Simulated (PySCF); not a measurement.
# VH₄S₄: ligand-field states

What do calculations give for the ligand-field states of VH₄S₄?

Programs: PySCF 2.14.0, with routines of our own; each step states its level. All values are computed. Atoms count from 0.

## (1) The starting structure

9 atoms, charge 0, states of the metal's open shell are computed; geometry from: model geometry, bond lengths from ionic radii.

## (2) Ligand-field states: state-averaged CASSCF

Job settings and geometry (Å):

```
{"job": {"kind": "lf", "basis": {"metal": "x2c-TZVPall", "ligand": "x2c-SVPall"}, "nevpt": true}, "charge": 0, "metal": "V", "open_shell": "d1"}
V      0.000000     0.000000     0.000000
S      1.270170     1.270170     1.270171
H      0.481127     2.347889     1.414509
S     -1.270170    -1.270170     1.270171
H     -0.481127    -2.347889     1.414509
S     -1.270170     1.270170    -1.270171
H     -2.347889     0.481127    -1.414509
S      1.270170    -1.270170    -1.270171
H      2.347889    -0.481127    -1.414509
```

Method: state-averaged CASSCF of the metal d shell, SC-NEVPT2 on the averaged canonical orbitals, state-interaction spin-orbit coupling.

Run with:

```
$ OMP_NUM_THREADS=1 python lf_run.py task.json out
```

This one command runs all jobs of the session in turn.

The program printed:

```text
basis functions 140, electrons 91, active (1e, 5o)
stage 1: DIIS on the effective Fock matrix, level shift 0.30
cycle   1  E = -2544.1694836441  dE = -2.544e+03  max|g| = 3.777e-01
cycle   2  E = -2541.7069099523  dE =  2.463e+00  max|g| = 1.842e+00
cycle   3  E = -2541.7800750391  dE = -7.317e-02  max|g| = 1.877e+00
cycle   4  E = -2543.6358574017  dE = -1.856e+00  max|g| = 5.309e-01
cycle   5  E = -2544.3346368138  dE = -6.988e-01  max|g| = 1.498e-01
cycle   6  E = -2544.3587327611  dE = -2.410e-02  max|g| = 7.007e-02
cycle   7  E = -2544.3628867432  dE = -4.154e-03  max|g| = 7.589e-02
cycle   8  E = -2544.3582515849  dE =  4.635e-03  max|g| = 1.362e-01
cycle   9  E = -2544.3574945706  dE =  7.570e-04  max|g| = 1.455e-01
cycle  10  E = -2544.3641075322  dE = -6.613e-03  max|g| = 8.700e-02
cycle  11  E = -2544.3676654771  dE = -3.558e-03  max|g| = 3.007e-02
cycle  12  E = -2544.3686852379  dE = -1.020e-03  max|g| = 2.161e-02
cycle  13  E = -2544.3683980329  dE =  2.872e-04  max|g| = 3.298e-02
cycle  14  E = -2544.3681713970  dE =  2.266e-04  max|g| = 3.736e-02
cycle  15  E = -2544.3686692948  dE = -4.979e-04  max|g| = 2.536e-02
stage 2: quasi-Newton rotations from the point of smallest gradient
cycle  17  E = -2544.3690618677  dE = -3.766e-04  max|g| = 1.792e-02
cycle  18  E = -2544.3693541699  dE = -2.923e-04  max|g| = 8.410e-03
cycle  19  E = -2544.3694054537  dE = -5.128e-05  max|g| = 2.183e-03
cycle  20  E = -2544.3694132784  dE = -7.825e-06  max|g| = 6.798e-04
cycle  21  E = -2544.3694146769  dE = -1.399e-06  max|g| = 2.869e-04
cycle  22  E = -2544.3694149592  dE = -2.822e-07  max|g| = 1.188e-04
cycle  23  E = -2544.3694150219  dE = -6.271e-08  max|g| = 4.845e-05
cycle  24  E = -2544.3694150326  dE = -1.078e-08  max|g| = 1.967e-05
cycle  25  E = -2544.3694150351  dE = -2.496e-09  max|g| = 1.204e-05
cycle  26  E = -2544.3694150356  dE = -4.807e-10  max|g| = 5.697e-06
converged average energy = -2544.3694150356

 mult deg   label        CASSCF/cm-1   NEVPT2/cm-1
   2   1   2B                  0.0           0.0
   2   1   2A               6631.3       10190.3
   2   2   2E              12498.6       16224.9
   2   1   2B              15272.2       19922.8

spin-orbit levels / cm-1
      0.00  x2  2B 1.00
  10186.69  x2  2A 1.00
  16192.96  x2  2E 1.00
  16267.83  x2  2E 1.00
  19926.83  x2  2B 1.00
```

Run time: 8.8 s. Hardware: 1 thread of Arm Neoverse V1, shared host; peak memory 0.33 GiB.

Warnings kept with the result: strongly covalent, metal-shell active space is small for this complex.

From this job:

| quantity | value |
| --- | --- |
| spin-orbit constant ζ | 141 cm⁻¹ |

Powder susceptibility:

| T (K) | χT (cm³ K/mol) | μ(eff) |
| --- | --- | --- |
| 2 | 0.366 | 1.71 |
| 5 | 0.366 | 1.71 |
| 10 | 0.366 | 1.71 |
| 20 | 0.366 | 1.71 |
| 30 | 0.367 | 1.71 |
| 50 | 0.367 | 1.71 |
| 75 | 0.368 | 1.72 |
| 100 | 0.369 | 1.72 |
| 150 | 0.370 | 1.72 |
| 200 | 0.372 | 1.73 |
| 250 | 0.374 | 1.73 |
| 300 | 0.375 | 1.73 |

Orbitals, density, ELF and potential are computed afterwards from the orbital file.

The spin density lies nearest to V0 93 %.

## (3) Ligand-field states: state-averaged CASSCF (angle to the S4 axis at 45°)

Job settings and geometry (Å):

```
{"job": {"kind": "lf", "basis": {"metal": "x2c-TZVPall", "ligand": "x2c-SVPall"}, "nevpt": true, "reuse": true}, "charge": 0, "metal": "V", "open_shell": "d1"}
V      0.000000     0.000000     0.000000
S      1.100000     1.100000     1.555635
H      0.291619     2.158381     1.732412
S     -1.100000    -1.100000     1.555635
H     -0.291619    -2.158381     1.732412
S     -1.100000     1.100000    -1.555635
H     -2.158381     0.291619    -1.732412
S      1.100000    -1.100000    -1.555635
H      2.158381    -0.291619    -1.732412
```

Method: state-averaged CASSCF of the metal d shell, SC-NEVPT2 on the averaged canonical orbitals, state-interaction spin-orbit coupling.

The program printed:

```text
basis functions 140, electrons 91, active (1e, 5o)
start from the orbitals of the previous structure
stage 1: DIIS on the effective Fock matrix, level shift 0.30
cycle   1  E = -2540.7693205237  dE = -2.541e+03  max|g| = 2.382e+00
cycle   2  E = -2543.6255344888  dE = -2.856e+00  max|g| = 6.501e-01
cycle   3  E = -2543.9257975695  dE = -3.003e-01  max|g| = 6.127e-01
cycle   4  E = -2544.0830831244  dE = -1.573e-01  max|g| = 6.288e-01
cycle   5  E = -2543.9759925678  dE =  1.071e-01  max|g| = 9.174e-01
cycle   6  E = -2543.7731777657  dE =  2.028e-01  max|g| = 1.166e+00
cycle   7  E = -2544.0383383370  dE = -2.652e-01  max|g| = 7.646e-01
cycle   8  E = -2544.2701445246  dE = -2.318e-01  max|g| = 2.991e-01
cycle   9  E = -2544.3206367832  dE = -5.049e-02  max|g| = 7.653e-02
cycle  10  E = -2544.3270630422  dE = -6.426e-03  max|g| = 3.744e-02
cycle  11  E = -2544.3269486047  dE =  1.144e-04  max|g| = 5.087e-02
cycle  12  E = -2544.3277481700  dE = -7.996e-04  max|g| = 4.661e-02
cycle  13  E = -2544.3272669177  dE =  4.813e-04  max|g| = 5.153e-02
cycle  14  E = -2544.3279082042  dE = -6.413e-04  max|g| = 4.353e-02
cycle  15  E = -2544.3276932211  dE =  2.150e-04  max|g| = 4.505e-02
stage 2: quasi-Newton rotations from the point of smallest gradient
cycle  17  E = -2544.3282252692  dE = -1.162e-03  max|g| = 3.538e-02
cycle  18  E = -2544.3300593136  dE = -1.834e-03  max|g| = 7.826e-03
cycle  19  E = -2544.3302542157  dE = -1.949e-04  max|g| = 3.676e-03
cycle  20  E = -2544.3303191979  dE = -6.498e-05  max|g| = 1.663e-03
cycle  21  E = -2544.3303306836  dE = -1.149e-05  max|g| = 9.654e-04
cycle  22  E = -2544.3303342328  dE = -3.549e-06  max|g| = 3.802e-04
cycle  23  E = -2544.3303348291  dE = -5.963e-07  max|g| = 1.206e-04
cycle  24  E = -2544.3303349417  dE = -1.127e-07  max|g| = 4.902e-05
cycle  25  E = -2544.3303349537  dE = -1.195e-08  max|g| = 2.223e-05
cycle  26  E = -2544.3303349556  dE = -1.879e-09  max|g| = 8.870e-06
converged average energy = -2544.3303349556

 mult deg   label        CASSCF/cm-1   NEVPT2/cm-1
   2   1   2B                  0.0           0.0
   2   1   2A               8744.2       10996.4
   2   1   2B               9194.0       13666.1
   2   2   2E              16744.4       20050.1

spin-orbit levels / cm-1
      0.00  x2  2B 1.00
  10995.67  x2  2A 1.00
  13670.86  x2  2B 1.00
  20027.07  x2  2E 1.00
  20083.07  x2  2E 1.00
```

Wall time 7.4 s (1 thread of Arm Neoverse V1, shared host); peak memory 0.33 GiB.

Warnings kept with the result: strongly covalent, metal-shell active space is small for this complex.

In short:

| quantity | value |
| --- | --- |
| spin-orbit constant ζ | 137 cm⁻¹ |

Powder susceptibility:

| T (K) | χT (cm³ K/mol) | μ(eff) |
| --- | --- | --- |
| 2 | 0.363 | 1.70 |
| 20 | 0.364 | 1.71 |
| 100 | 0.367 | 1.71 |
| 300 | 0.376 | 1.73 |

## (4) Ligand-field states: state-averaged CASSCF (angle to the S4 axis at 50°)

Job settings and geometry (Å):

```
{"job": {"kind": "lf", "basis": {"metal": "x2c-TZVPall", "ligand": "x2c-SVPall"}, "nevpt": true, "reuse": true}, "charge": 0, "metal": "V", "open_shell": "d1"}
V      0.000000     0.000000     0.000000
S      1.191685     1.191685     1.414133
H      0.393723     2.260485     1.574830
S     -1.191685    -1.191685     1.414133
H     -0.393723    -2.260485     1.574830
S     -1.191685     1.191685    -1.414133
H     -2.260485     0.393723    -1.574830
S      1.191685    -1.191685    -1.414133
H      2.260485    -0.393723    -1.574830
```

With the program's defaults for keys left out, this is: state-averaged CASSCF of the metal d shell, SC-NEVPT2 on the averaged canonical orbitals, state-interaction spin-orbit coupling.

The program printed:

```text
basis functions 140, electrons 91, active (1e, 5o)
start from the orbitals of the previous structure
stage 1: DIIS on the effective Fock matrix, level shift 0.30
cycle   1  E = -2542.9997226865  dE = -2.543e+03  max|g| = 1.326e+00
cycle   2  E = -2544.1896999321  dE = -1.190e+00  max|g| = 4.905e-01
cycle   3  E = -2544.2922402479  dE = -1.025e-01  max|g| = 1.890e-01
cycle   4  E = -2544.2581776419  dE =  3.406e-02  max|g| = 3.717e-01
cycle   5  E = -2544.1273746964  dE =  1.308e-01  max|g| = 6.568e-01
cycle   6  E = -2543.7801248968  dE =  3.472e-01  max|g| = 1.090e+00
cycle   7  E = -2543.1983269392  dE =  5.818e-01  max|g| = 1.756e+00
cycle   8  E = -2542.5985221575  dE =  5.998e-01  max|g| = 2.241e+00
cycle   9  E = -2541.7082492674  dE =  8.903e-01  max|g| = 2.690e+00
cycle  10  E = -2540.7629258765  dE =  9.453e-01  max|g| = 2.981e+00
cycle  11  E = -2539.8056641150  dE =  9.573e-01  max|g| = 2.974e+00
cycle  12  E = -2538.9594881557  dE =  8.462e-01  max|g| = 3.003e+00
cycle  13  E = -2538.6538182611  dE =  3.057e-01  max|g| = 3.344e+00
cycle  14  E = -2538.3294580187  dE =  3.244e-01  max|g| = 3.344e+00
cycle  15  E = -2537.7475490743  dE =  5.819e-01  max|g| = 3.194e+00
stage 2: quasi-Newton rotations from the point of smallest gradient
cycle  18  E = -2544.3379452134  dE = -4.570e-02  max|g| = 1.330e-01
cycle  19  E = -2544.3571365067  dE = -1.919e-02  max|g| = 1.204e-02
cycle  20  E = -2544.3576240887  dE = -4.876e-04  max|g| = 5.913e-03
cycle  21  E = -2544.3577011225  dE = -7.703e-05  max|g| = 1.160e-03
cycle  22  E = -2544.3577076378  dE = -6.515e-06  max|g| = 4.680e-04
cycle  23  E = -2544.3577087526  dE = -1.115e-06  max|g| = 1.786e-04
cycle  24  E = -2544.3577088672  dE = -1.146e-07  max|g| = 4.567e-05
cycle  25  E = -2544.3577088813  dE = -1.408e-08  max|g| = 1.704e-05
cycle  26  E = -2544.3577088827  dE = -1.366e-09  max|g| = 7.220e-06
converged average energy = -2544.3577088827

 mult deg   label        CASSCF/cm-1   NEVPT2/cm-1
   2   1   2B                  0.0           0.0
   2   1   2A               7743.1       10848.3
   2   1   2B              12263.8       16942.8
   2   2   2E              14457.4       17981.2

spin-orbit levels / cm-1
      0.00  x2  2B 1.00
  10845.96  x2  2A 1.00
  16945.84  x2  2B 1.00
  17953.43  x2  2E 1.00
  18020.61  x2  2E 1.00
```

Run time: 7.4 s. Hardware: 1 thread of Arm Neoverse V1, shared host; peak memory 0.33 GiB.

Warnings kept with the result: strongly covalent, metal-shell active space is small for this complex.

Key values:

| quantity | value |
| --- | --- |
| spin-orbit constant ζ | 139 cm⁻¹ |

Powder susceptibility:

| T (K) | χT (cm³ K/mol) | μ(eff) |
| --- | --- | --- |
| 2 | 0.365 | 1.71 |
| 20 | 0.365 | 1.71 |
| 100 | 0.368 | 1.72 |
| 300 | 0.376 | 1.73 |

## (5) Ligand-field states: state-averaged CASSCF (angle to the S4 axis at 60°)

Job settings and geometry (Å):

```
{"job": {"kind": "lf", "basis": {"metal": "x2c-TZVPall", "ligand": "x2c-SVPall"}, "nevpt": true, "reuse": true}, "charge": 0, "metal": "V", "open_shell": "d1"}
V      0.000000     0.000000     0.000000
S      1.347219     1.347219     1.100000
H      0.566932     2.433693     1.225000
S     -1.347219    -1.347219     1.100000
H     -0.566932    -2.433693     1.225000
S     -1.347219     1.347219    -1.100000
H     -2.433693     0.566932    -1.225000
S      1.347219    -1.347219    -1.100000
H      2.433693    -0.566932    -1.225000
```

Method: state-averaged CASSCF of the metal d shell, SC-NEVPT2 on the averaged canonical orbitals, state-interaction spin-orbit coupling.

The program printed:

```text
basis functions 140, electrons 91, active (1e, 5o)
start from the orbitals of the previous structure
stage 1: DIIS on the effective Fock matrix, level shift 0.30
cycle   1  E = -2540.7810761313  dE = -2.541e+03  max|g| = 2.227e+00
cycle   2  E = -2543.5154585942  dE = -2.734e+00  max|g| = 8.448e-01
cycle   3  E = -2543.6682503917  dE = -1.528e-01  max|g| = 9.511e-01
cycle   4  E = -2544.2702058088  dE = -6.020e-01  max|g| = 2.549e-01
cycle   5  E = -2544.3402752219  dE = -7.007e-02  max|g| = 1.490e-01
cycle   6  E = -2544.3638828053  dE = -2.361e-02  max|g| = 5.401e-02
cycle   7  E = -2544.3691905009  dE = -5.308e-03  max|g| = 3.920e-02
cycle   8  E = -2544.3692298035  dE = -3.930e-05  max|g| = 3.042e-02
cycle   9  E = -2544.3645694848  dE =  4.660e-03  max|g| = 5.720e-02
cycle  10  E = -2544.3452810006  dE =  1.929e-02  max|g| = 1.117e-01
cycle  11  E = -2544.2881394845  dE =  5.714e-02  max|g| = 2.687e-01
cycle  12  E = -2544.1135448872  dE =  1.746e-01  max|g| = 5.695e-01
cycle  13  E = -2543.7247927035  dE =  3.888e-01  max|g| = 1.016e+00
cycle  14  E = -2542.9568258515  dE =  7.680e-01  max|g| = 1.628e+00
cycle  15  E = -2541.9053294089  dE =  1.051e+00  max|g| = 2.456e+00
stage 2: quasi-Newton rotations from the point of smallest gradient
cycle  17  E = -2544.3704684337  dE = -1.239e-03  max|g| = 2.794e-02
cycle  18  E = -2544.3709669096  dE = -4.985e-04  max|g| = 1.654e-02
cycle  19  E = -2544.3712121111  dE = -2.452e-04  max|g| = 2.470e-03
cycle  20  E = -2544.3712413398  dE = -2.923e-05  max|g| = 1.704e-03
cycle  21  E = -2544.3712490122  dE = -7.672e-06  max|g| = 5.046e-04
cycle  22  E = -2544.3712497629  dE = -7.506e-07  max|g| = 3.253e-04
cycle  23  E = -2544.3712499691  dE = -2.062e-07  max|g| = 7.889e-05
cycle  24  E = -2544.3712499869  dE = -1.783e-08  max|g| = 4.870e-05
cycle  25  E = -2544.3712499907  dE = -3.739e-09  max|g| = 2.313e-05
cycle  26  E = -2544.3712499914  dE = -7.735e-10  max|g| = 9.688e-06
converged average energy = -2544.3712499914

 mult deg   label        CASSCF/cm-1   NEVPT2/cm-1
   2   1   2B                  0.0           0.0
   2   1   2A               5229.1        8988.8
   2   2   2E              10416.4       14391.8
   2   1   2B              18776.6       23286.9

spin-orbit levels / cm-1
      0.00  x2  2B 1.00
   8984.12  x2  2A 1.00
  14354.16  x2  2E 1.00
  14441.49  x2  2E 1.00
  23290.49  x2  2B 1.00
```

Wall time 7.4 s (1 thread of Arm Neoverse V1, shared host); peak memory 0.33 GiB.

Warnings kept with the result: strongly covalent, metal-shell active space is small for this complex.

From this job:

| quantity | value |
| --- | --- |
| spin-orbit constant ζ | 143 cm⁻¹ |

Powder susceptibility:

| T (K) | χT (cm³ K/mol) | μ(eff) |
| --- | --- | --- |
| 2 | 0.366 | 1.71 |
| 20 | 0.367 | 1.71 |
| 100 | 0.369 | 1.72 |
| 300 | 0.375 | 1.73 |

## (6) Ligand-field states: state-averaged CASSCF (angle to the S4 axis at 65°)

Job settings and geometry (Å):

```
{"job": {"kind": "lf", "basis": {"metal": "x2c-TZVPall", "ligand": "x2c-SVPall"}, "nevpt": true, "reuse": true}, "charge": 0, "metal": "V", "open_shell": "d1"}
V      0.000000     0.000000     0.000000
S      1.409884     1.409884     0.929760
H      0.636717     2.503479     1.035415
S     -1.409884    -1.409884     0.929760
H     -0.636717    -2.503479     1.035415
S     -1.409884     1.409884    -0.929760
H     -2.503479     0.636717    -1.035415
S      1.409884    -1.409884    -0.929760
H      2.503479    -0.636717    -1.035415
```

Level: state-averaged CASSCF of the metal d shell, SC-NEVPT2 on the averaged canonical orbitals, state-interaction spin-orbit coupling.

The program printed:

```text
basis functions 140, electrons 91, active (1e, 5o)
start from the orbitals of the previous structure
stage 1: DIIS on the effective Fock matrix, level shift 0.30
cycle   1  E = -2543.0606760984  dE = -2.543e+03  max|g| = 1.146e+00
cycle   2  E = -2544.1960276332  dE = -1.135e+00  max|g| = 4.462e-01
cycle   3  E = -2544.2836740374  dE = -8.765e-02  max|g| = 2.893e-01
cycle   4  E = -2544.3146188276  dE = -3.094e-02  max|g| = 2.192e-01
cycle   5  E = -2544.2729063178  dE =  4.171e-02  max|g| = 4.080e-01
cycle   6  E = -2544.1210092454  dE =  1.519e-01  max|g| = 6.784e-01
cycle   7  E = -2543.7984658769  dE =  3.225e-01  max|g| = 1.040e+00
cycle   8  E = -2543.0069501332  dE =  7.915e-01  max|g| = 1.678e+00
cycle   9  E = -2541.7429028373  dE =  1.264e+00  max|g| = 2.245e+00
cycle  10  E = -2540.4403975000  dE =  1.303e+00  max|g| = 2.629e+00
cycle  11  E = -2539.6403244348  dE =  8.001e-01  max|g| = 2.840e+00
cycle  12  E = -2539.0645927733  dE =  5.757e-01  max|g| = 2.890e+00
cycle  13  E = -2538.7838630163  dE =  2.807e-01  max|g| = 2.680e+00
cycle  14  E = -2538.7685655376  dE =  1.530e-02  max|g| = 2.378e+00
cycle  15  E = -2538.7931521176  dE = -2.459e-02  max|g| = 2.661e+00
stage 2: quasi-Newton rotations from the point of smallest gradient
cycle  18  E = -2544.3485054576  dE = -3.389e-02  max|g| = 6.632e-02
cycle  19  E = -2544.3616894490  dE = -1.318e-02  max|g| = 2.873e-02
cycle  20  E = -2544.3644353157  dE = -2.746e-03  max|g| = 1.542e-02
cycle  21  E = -2544.3650128441  dE = -5.775e-04  max|g| = 4.812e-03
cycle  22  E = -2544.3651131676  dE = -1.003e-04  max|g| = 2.499e-03
cycle  23  E = -2544.3651292688  dE = -1.610e-05  max|g| = 1.177e-03
cycle  24  E = -2544.3651329843  dE = -3.715e-06  max|g| = 6.809e-04
cycle  25  E = -2544.3651338706  dE = -8.864e-07  max|g| = 3.039e-04
cycle  26  E = -2544.3651340605  dE = -1.899e-07  max|g| = 1.157e-04
cycle  27  E = -2544.3651340942  dE = -3.366e-08  max|g| = 5.713e-05
cycle  28  E = -2544.3651341016  dE = -7.399e-09  max|g| = 2.598e-05
cycle  29  E = -2544.3651341032  dE = -1.671e-09  max|g| = 1.210e-05
cycle  30  E = -2544.3651341036  dE = -3.301e-10  max|g| = 5.460e-06
converged average energy = -2544.3651341036

 mult deg   label        CASSCF/cm-1   NEVPT2/cm-1
   2   1   2B                  0.0           0.0
   2   1   2A               3779.0        7497.3
   2   2   2E               8505.0       12731.7
   2   1   2B              22242.5       26580.3

spin-orbit levels / cm-1
      0.00  x2  2B 1.00
   7492.20  x2  2A 1.00
  12686.96  x2  2E 1.00
  12789.29  x2  2E 1.00
  26583.67  x2  2B 1.00
```

It took 8.1 s on 1 thread of Arm Neoverse V1, shared host; peak memory 0.33 GiB.

Warnings kept with the result: strongly covalent, metal-shell active space is small for this complex.

Key values:

| quantity | value |
| --- | --- |
| spin-orbit constant ζ | 146 cm⁻¹ |

Powder susceptibility:

| T (K) | χT (cm³ K/mol) | μ(eff) |
| --- | --- | --- |
| 2 | 0.366 | 1.71 |
| 20 | 0.367 | 1.71 |
| 100 | 0.369 | 1.72 |
| 300 | 0.375 | 1.73 |

## (7) Ligand-field states: state-averaged CASSCF (angle to the S4 axis at 72°)

Job settings and geometry (Å):

```
{"job": {"kind": "lf", "basis": {"metal": "x2c-TZVPall", "ligand": "x2c-SVPall"}, "nevpt": true, "reuse": true}, "charge": 0, "metal": "V", "open_shell": "d1"}
V      0.000000     0.000000     0.000000
S      1.479497     1.479497     0.679837
H      0.714240     2.581002     0.757092
S     -1.479497    -1.479497     0.679837
H     -0.714240    -2.581002     0.757092
S     -1.479497     1.479497    -0.679837
H     -2.581002     0.714240    -0.757092
S      1.479497    -1.479497    -0.679837
H      2.581002    -0.714240    -0.757092
```

Method: state-averaged CASSCF of the metal d shell, SC-NEVPT2 on the averaged canonical orbitals, state-interaction spin-orbit coupling.

The program printed:

```text
basis functions 140, electrons 91, active (1e, 5o)
start from the orbitals of the previous structure
stage 1: DIIS on the effective Fock matrix, level shift 0.30
cycle   1  E = -2542.0507406857  dE = -2.542e+03  max|g| = 1.252e+00
cycle   2  E = -2543.9260631492  dE = -1.875e+00  max|g| = 5.133e-01
cycle   3  E = -2543.9636363318  dE = -3.757e-02  max|g| = 6.780e-01
cycle   4  E = -2544.2540375138  dE = -2.904e-01  max|g| = 2.576e-01
cycle   5  E = -2544.3287007525  dE = -7.466e-02  max|g| = 9.487e-02
cycle   6  E = -2544.2783458992  dE =  5.035e-02  max|g| = 2.269e-01
cycle   7  E = -2544.0184056429  dE =  2.599e-01  max|g| = 6.670e-01
cycle   8  E = -2543.6184839211  dE =  3.999e-01  max|g| = 1.235e+00
cycle   9  E = -2542.6455462100  dE =  9.729e-01  max|g| = 1.880e+00
cycle  10  E = -2541.0426122022  dE =  1.603e+00  max|g| = 2.337e+00
cycle  11  E = -2539.4836618046  dE =  1.559e+00  max|g| = 2.844e+00
cycle  12  E = -2538.3514943361  dE =  1.132e+00  max|g| = 3.148e+00
cycle  13  E = -2537.4884929604  dE =  8.630e-01  max|g| = 3.654e+00
cycle  14  E = -2536.8099927736  dE =  6.785e-01  max|g| = 3.587e+00
cycle  15  E = -2536.5228309852  dE =  2.872e-01  max|g| = 3.176e+00
stage 2: quasi-Newton rotations from the point of smallest gradient
cycle  17  E = -2544.3447854437  dE = -1.608e-02  max|g| = 5.652e-02
cycle  19  E = -2544.3467225623  dE = -1.937e-03  max|g| = 2.064e-02
cycle  20  E = -2544.3478187177  dE = -1.096e-03  max|g| = 7.673e-03
cycle  21  E = -2544.3480365328  dE = -2.178e-04  max|g| = 3.636e-03
cycle  22  E = -2544.3480925457  dE = -5.601e-05  max|g| = 1.398e-03
cycle  23  E = -2544.3480987808  dE = -6.235e-06  max|g| = 4.322e-04
cycle  24  E = -2544.3480998806  dE = -1.100e-06  max|g| = 2.398e-04
cycle  25  E = -2544.3481000461  dE = -1.654e-07  max|g| = 1.232e-04
cycle  26  E = -2544.3481000872  dE = -4.118e-08  max|g| = 4.955e-05
cycle  27  E = -2544.3481000945  dE = -7.278e-09  max|g| = 2.055e-05
cycle  28  E = -2544.3481000959  dE = -1.430e-09  max|g| = 8.597e-06
converged average energy = -2544.3481000959

 mult deg   label        CASSCF/cm-1   NEVPT2/cm-1
   2   1   2B                  0.0           0.0
   2   1   2A               1608.3        4958.7
   2   2   2E               6031.7       10635.1
   2   1   2B              27134.2       31261.5

spin-orbit levels / cm-1
      0.00  x2  2B 1.00
   4954.14  x2  2A 1.00
  10577.56  x2  2E 1.00
  10705.82  x2  2E 1.00
  31264.82  x2  2B 1.00
```

It took 7.8 s on 1 thread of Arm Neoverse V1, shared host; peak memory 0.33 GiB.

Warnings kept with the result: strongly covalent, metal-shell active space is small for this complex.

From this job:

| quantity | value |
| --- | --- |
| spin-orbit constant ζ | 151 cm⁻¹ |

Powder susceptibility:

| T (K) | χT (cm³ K/mol) | μ(eff) |
| --- | --- | --- |
| 2 | 0.365 | 1.71 |
| 20 | 0.366 | 1.71 |
| 100 | 0.369 | 1.72 |
| 300 | 0.375 | 1.73 |

(Continued in part 2 of 2.)
